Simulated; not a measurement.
**C2H2BF (SMILES C#CBF): BCCD/pc-1 (density fitting with def2-universal-jkfit, def2-SVP-rifit for correlation, accuracy low)**

What is the energy difference between two shapes of C2H2BF at BCCD/pc-1 (density fitting with def2-universal-jkfit, def2-SVP-rifit for correlation, accuracy low)? 

The results are computed with an electronic-structure code.

2 further runs of the same task are left out: 1 that didn't finish, 1 set aside as unsound or not needed.

## (1) Starting point

C2H2BF has 6 atoms, charge 0, and is taken as a singlet. SMILES: `C#CBF`. Geometry: relaxed at PBE0-D4/def2-TZVP.

Bond lengths: C1–C2 1.206 Å, C2–B3 1.520 Å, B3–F4 1.320 Å, C1–H5 1.066 Å, B3–H6 1.195 Å. Angles: C1–C2–B3 177.2°, C2–B3–F4 119.6°, C2–C1–H5 179.5°, C2–B3–H6 122.2°, F4–B3–H6 118.2°.

## (2) Energy and gradient at BCCD/pc-1 (density fitting with def2-universal-jkfit, def2-SVP-rifit for correlation, accuracy low)

molecule.yaml reads:

```yaml
basis:
  gaussian:
    orbitals: pc-1.json
    fitting:
      mean_field: def2-universal-jkfit
      correlation: def2-SVP-rifit.json
crystal:
  periodic: [false, false, false]
  atoms:
    - {symbol: C, position_ang: [-0.021100, 0.988400, -1.258500]}
    - {symbol: C, position_ang: [0.000900, 0.222400, -0.327200]}
    - {symbol: B, position_ang: [0.026000, -0.684600, 0.891800]}
    - {symbol: F, position_ang: [0.064900, -1.994400, 0.729000]}
    - {symbol: H, position_ang: [-0.040400, 1.658500, -2.087600]}
    - {symbol: H, position_ang: [0.011700, -0.254300, 2.006400]}
total_charge: 0
hamiltonian:
  pseudopotentials:
    relativity: none
correlation:
  method: bccd
  frozen_orbitals: {B: 1, C: 1, F: 1, H: 0}
accuracy: low
output:
  forces: true
```

The basis set pc-1 is read from a file made from the Basis Set Exchange's data (not shown).

Started as:

```bash
$ dft run molecule.yaml --threads 1 --pin off --max-ram 2610MiB --events-out events.jsonl --progress --plain --runs-dir runs
```

Output (excerpt; [...] marks lines left out):

```text
Warning: RAYON_NUM_THREADS=1 ignored (pool sized by the plan → 1); use --threads N
Functional definition: HF
  name "HF"
[...]
338 factors; integrals over basis functions are off by at most 2.4e-1 eV
220 factors; integrals over basis functions are off by at most 6.9e-1 eV
[...]
mean field -5468.57450894 eV, -200.9664064707 hartree, gradient 1.1e-6 eV, S^2 0.000000; 0 other end points of the search recorded, 0 dependent functions left out
4 core orbitals not correlated: weight in the atoms' cores, before any rotation towards them, 1.000 or more for the frozen orbitals, at most 0.000 for the correlated occupied ones
reference -5468.57450894 eV, -200.9664064707 hartree; 10, 10 occupied and 52, 52 virtual orbitals, 220 factors
second order -13.81392363 eV of doubles, -0.00000000 eV of singles
cycle   1  -13.81212421 eV  change    1.8e-3 eV  update   1.0e-1
[...]
cycle  12  -14.29440087 eV  change   -1.7e-6 eV  update   1.6e-6
[...]
Total energy: -5482.86890981 eV, -201.4917160135 hartree
Atom 0 at    -0.021100     0.988400    -1.258500 Å, force    -0.020199     0.704339    -0.859791 eV/Å
Atom 1 at     0.000900     0.222400    -0.327200 Å, force     0.016301    -0.587155     0.720153 eV/Å
Atom 2 at     0.026000    -0.684600     0.891800 Å, force    -0.010402     0.347013     0.419159 eV/Å
Atom 3 at     0.064900    -1.994400     0.729000 Å, force     0.015912    -0.535712    -0.053259 eV/Å
Atom 4 at    -0.040400     1.658500    -2.087600 Å, force    -0.002968     0.113638    -0.148606 eV/Å
Atom 5 at     0.011700    -0.254300     2.006400 Å, force     0.001356    -0.042123    -0.077656 eV/Å
Dipole moment:    -0.008938     0.302470    -0.123258 e Å
```

Run time: 4.5 s. Hardware: 1 thread of Arm Neoverse V1, shared host; peak memory 0.18 GiB.

## (3) The distorted shape, same level

molecule.yaml reads:

```yaml
basis:
  gaussian:
    orbitals: pc-1.json
    fitting:
      mean_field: def2-universal-jkfit
      correlation: def2-SVP-rifit.json
crystal:
  periodic: [false, false, false]
  atoms:
    - {symbol: C, position_ang: [0.078845, 0.991162, -1.181423]}
    - {symbol: C, position_ang: [0.167948, 0.089950, -0.357022]}
    - {symbol: B, position_ang: [-0.003876, -0.667433, 0.786203]}
    - {symbol: F, position_ang: [0.092759, -1.981892, 0.841374]}
    - {symbol: H, position_ang: [0.007539, 1.548367, -2.005112]}
    - {symbol: H, position_ang: [0.020209, -0.092065, 1.895283]}
total_charge: 0
hamiltonian:
  pseudopotentials:
    relativity: none
correlation:
  method: bccd
  frozen_orbitals: {B: 1, C: 1, F: 1, H: 0}
accuracy: low
output:
  forces: true
```

The basis set pc-1 is read from a file made from the Basis Set Exchange's data (not shown).

Started as:

```bash
$ dft run molecule.yaml --threads 1 --pin off --max-ram 2610MiB --events-out events.jsonl --progress --plain --runs-dir runs
```

Output (excerpt; [...] marks lines left out):

```text
Warning: RAYON_NUM_THREADS=1 ignored (pool sized by the plan → 1); use --threads N
[... 2 set-up lines as earlier in the session ...]
[...]
338 factors; integrals over basis functions are off by at most 2.7e-1 eV
220 factors; integrals over basis functions are off by at most 6.9e-1 eV
[...]
mean field -5467.76075894 eV, -200.9365017097 hartree, gradient 2.0e-6 eV, S^2 0.000000; 0 other end points of the search recorded, 0 dependent functions left out
4 core orbitals not correlated: weight in the atoms' cores, before any rotation towards them, 1.000 or more for the frozen orbitals, at most 0.000 for the correlated occupied ones
reference -5467.76075894 eV, -200.9365017097 hartree; 10, 10 occupied and 52, 52 virtual orbitals, 220 factors
second order -13.92353082 eV of doubles, -0.00000000 eV of singles
cycle   1  -13.88367597 eV  change    4.0e-2 eV  update   1.1e-1
[...]
cycle  12  -14.37974518 eV  change   -1.8e-6 eV  update   2.7e-6
[...]
Total energy: -5482.14050412 eV, -201.4649475980 hartree
Atom 0 at     0.078845     0.991162    -1.181423 Å, force     0.358764    -2.758265     2.827940 eV/Å
Atom 1 at     0.167948     0.089950    -0.357022 Å, force    -0.012901     3.746667    -5.180132 eV/Å
Atom 2 at    -0.003876    -0.667433     0.786203 Å, force     0.687569    -1.877941     6.538934 eV/Å
Atom 3 at     0.092759    -1.981892     0.841374 Å, force    -0.347525    -0.943612    -0.245426 eV/Å
Atom 4 at     0.007539     1.548367    -2.005112 Å, force    -0.188197     2.356809    -2.980582 eV/Å
Atom 5 at     0.020209    -0.092065     1.895283 Å, force    -0.497710    -0.523658    -0.960734 eV/Å
Dipole moment:    -0.086609     0.352603    -0.285316 e Å
```

It took 4.8 s on 1 thread of Arm Neoverse V1, shared host; peak memory 0.18 GiB.

## (4) Summary of results

Level: BCCD/pc-1 (density fitting with def2-universal-jkfit, def2-SVP-rifit for correlation, accuracy low), 4 core orbitals frozen.

```
                                                    quantity          value
                                   first shape: total energy  -201.49172 Eh
             first shape: dipole moment (correlated density)         1.57 D
    first shape: correlation energy (4 core orbitals frozen)     -525.3 mEh
                       first shape: largest force on an atom     1.112 eV/Å
                               distorted shape: total energy  -201.46495 Eh
         distorted shape: dipole moment (correlated density)         2.22 D
distorted shape: correlation energy (4 core orbitals frozen)     -528.4 mEh
                   distorted shape: largest force on an atom     6.838 eV/Å
                      energy change with the atoms displaced       0.728 eV
```

In words: With the atoms displaced the energy rises by 0.73 eV (70.3 kJ/mol). The first shape isn't relaxed at this level, so the change isn't measured from a minimum. The largest force (first shape) is 1.11 eV/Å: the shape isn't a stationary point for this species at this level. The accuracy setting (first shape) is loose, so the last digits carry no meaning. Mulliken charges (distorted shape) run from -0.28 on F4 to +0.46 on B3; they depend strongly on the basis. The accuracy setting (distorted shape) is loose, so the last digits carry no meaning.
